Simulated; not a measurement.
The system is Hf2Pd2Se2Br2O3.

```
Hf Pd Se Br O
1.0
     7.67722   -1.70971    0.00000
     7.67722    1.70971    0.00000
    -3.99941    0.00000   12.58754
Hf Pd Se Br O
2 2 2 2 3
Direct
  0.05486 0.05486 0.93856
  0.39372 0.39372 0.71691
  0.82080 0.82080 0.49036
  0.67714 0.67714 0.25693
  0.07768 0.07768 0.15435
  0.21009 0.21009 0.41200
  0.41355 0.41355 0.95480
  0.75396 0.75396 0.71349
  0.40299 0.40299 0.57873
  0.61446 0.61446 0.92698
  0.96906 0.96906 0.77831
```

The cell was built by a generator and needn't be a form met in nature.

- Program: an electronic-structure code
- Task: relaxation of cell and atoms
- Functional: r2SCAN
- Potentials or basis: built-in PAW
- Cutoff: 500 eV (not typed: the program's choice for these potentials)
- k mesh: 6 × 6 × 2
- Occupations: fermi-dirac, width 0.05 eV
- Spin: no spin polarisation

At the start: volume 30.04 Å³/atom.

Q: Where does the relaxation end?

A: It ends after 22 steps and the volume is 25.14 Å³/atom (-16.3 %); space group Cm (No. 8, to 0.05 Å).

Step by step:
| step | energy change (eV) | largest force (eV/Å) | volume (Å³) |
| --- | --- | --- | --- |
| 1 | 0.0000 | 0.5236 | 330.44 |
| 2 | -0.0191 | 0.3954 | 324.25 |
| 3 | -0.0397 | 0.0764 | 324.72 |
| 4 | -0.0416 | 0.0224 | 323.66 |
| 5 | -0.0450 | 0.0207 | 320.73 |
| 6 | -0.0486 | 0.0605 | 317.55 |
| 7 | -0.0609 | 0.1774 | 302.89 |
| 8 | -0.0685 | 0.1754 | 295.18 |
| 9 | -0.0887 | 0.1092 | 280.87 |
| 10 | -0.1056 | 0.1898 | 275.86 |
| 11 | -0.1128 | 0.2596 | 276.81 |
| 12 | -0.1157 | 0.1730 | 275.81 |
| 13 | -0.1189 | 0.0436 | 274.88 |
| 14 | -0.1191 | 0.0421 | 274.97 |
| 15 | -0.1193 | 0.0187 | 275.01 |
| 16 | -0.1194 | 0.0235 | 275.19 |
| 17 | -0.1194 | 0.0277 | 275.42 |
| 18 | -0.1193 | 0.0222 | 275.81 |
| 19 | -0.1193 | 0.0096 | 276.16 |
| 20 | -0.1192 | 0.0076 | 276.54 |
| 21 | -0.1192 | 0.0068 | 276.57 |
| 22 | -0.1086 | 0.0064 | 276.57 |

Final structure:
```yaml
crystal:
  lattice:
    - [6.29807, -1.70323, -0.20564]
    - [6.29807, 1.70323, -0.20564]
    - [-3.61811, 0.00000, 13.00953]
  atoms:
    - { symbol: Hf, position: [0.06586, 0.06586, 0.94541] }
    - { symbol: Hf, position: [0.39461, 0.39461, 0.71837] }
    - { symbol: Pd, position: [0.83114, 0.83114, 0.49470] }
    - { symbol: Pd, position: [0.67692, 0.67692, 0.25713] }
    - { symbol: Se, position: [0.06835, 0.06835, 0.14874] }
    - { symbol: Se, position: [0.20355, 0.20355, 0.40787] }
    - { symbol: Br, position: [0.38745, 0.38745, 0.93989] }
    - { symbol: Br, position: [0.72023, 0.72023, 0.69267] }
    - { symbol: O, position: [0.41947, 0.41947, 0.58967] }
    - { symbol: O, position: [0.64050, 0.64050, 0.94238] }
    - { symbol: O, position: [0.98024, 0.98024, 0.78460] }
```

Caveat: the volume moved by over 15 %; the plane-wave basis is chosen anew once the cell has moved, so the energies of steps on either side of that aren't comparable; the PAW data sets come from PBE, with cores solved anew for the run's functional, which leaves a small shift of forces and pressure.

Run time: the r2SCAN cell relaxation behind this (11 atoms in its input) took 12 min of wall time on 8 threads of Arm Neoverse V2, with a peak memory of 2.8 GiB. Launch command: `dft run input.yaml --threads 8 --pin off --max-ram 20480MiB --backend cpu --events-out ev --progress --plain --runs-dir out`. The host was shared, so the time is rough. The program was a development build.
